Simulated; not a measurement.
Set up this calculation, as the native input.

```yaml
Task: band structure
Functional: r2SCAN
Potentials_or_basis: built-in PAW
Cutoff: "500 eV (not typed: the program's choice for these potentials)"
k_mesh: 6 × 6 × 6
Occupations: fermi-dirac, width 0.05 eV
Spin: spin-orbit coupling, no magnetisation
Path: "[[\"G\", \"X\", \"W\", \"K\", \"G\", \"L\", \"U\", \"W\", \"L\", \"K\"], [\"U\", \"X\"]]"
Points_for_each_segment_of_the_path: 14
```

Crystal: WAu.

```
W Au
1.0
     0.00000    2.74798    2.74798
     2.74798    0.00000    2.74798
     2.74798    2.74798    0.00000
W Au
1 1
Direct
  0.00000 0.00000 0.00000
  0.75000 0.75000 0.75000
```

The cell was built by a generator and needn't be a form met in nature.

The input as run:

input.yaml

```yaml
crystal:
  lattice:
    - [0.0, 2.74797926, 2.74797926]
    - [2.74797926, 0.0, 2.74797926]
    - [2.74797926, 2.74797926, 0.0]
  atoms:
    - { symbol: W, position: [0.0, 0.0, 0.0] }
    - { symbol: Au, position: [0.75, 0.75, 0.75] }
hamiltonian:
  xc: r2scan
  pseudopotentials: { kind: paw_fr }
magnetization:
  noncollinear: true
  spin_orbit: true
kpoints:
  mp_grid: { grid: [6, 6, 6] }
  band_path:
    path:
      - [[0.0, 0.0, 0.0], [0.5, 0.0, 0.5], [0.5, 0.25, 0.75], [0.375, 0.375, 0.75], [0.0, 0.0, 0.0], [0.5, 0.5, 0.5], [0.625, 0.25, 0.625], [0.5, 0.25, 0.75], [0.5, 0.5, 0.5], [0.375, 0.375, 0.75]]
      - [[0.625, 0.25, 0.625], [0.5, 0.0, 0.5]]
    npoints: 14
scf:
  occupations: { method: fermi_dirac, width: 0.05 }
  n_extra_bands: 6
output:
  forces: true
  stress: true
  eigenvalues: true
  fatbands: true
```

Potentials or basis: built-in PAW.

Command:

```sh
$ dft run input.yaml --threads 2 --pin off --max-ram 5632MiB --backend cpu --events-out ev --progress --plain --runs-dir out
```

Results of the run:

```
Pressure               : 28.5 GPa
Band gap on the k mesh : none (metal or under the smearing width)
```

Caveat: the pressure on the cell as given is tens of GPa; the PAW data sets come from PBE, with cores solved anew for the run's functional, which leaves a small shift of forces and pressure.

Run time: 38 s on 2 threads of Arm Neoverse V2, with other jobs on the host, peak memory 0.65 GiB.
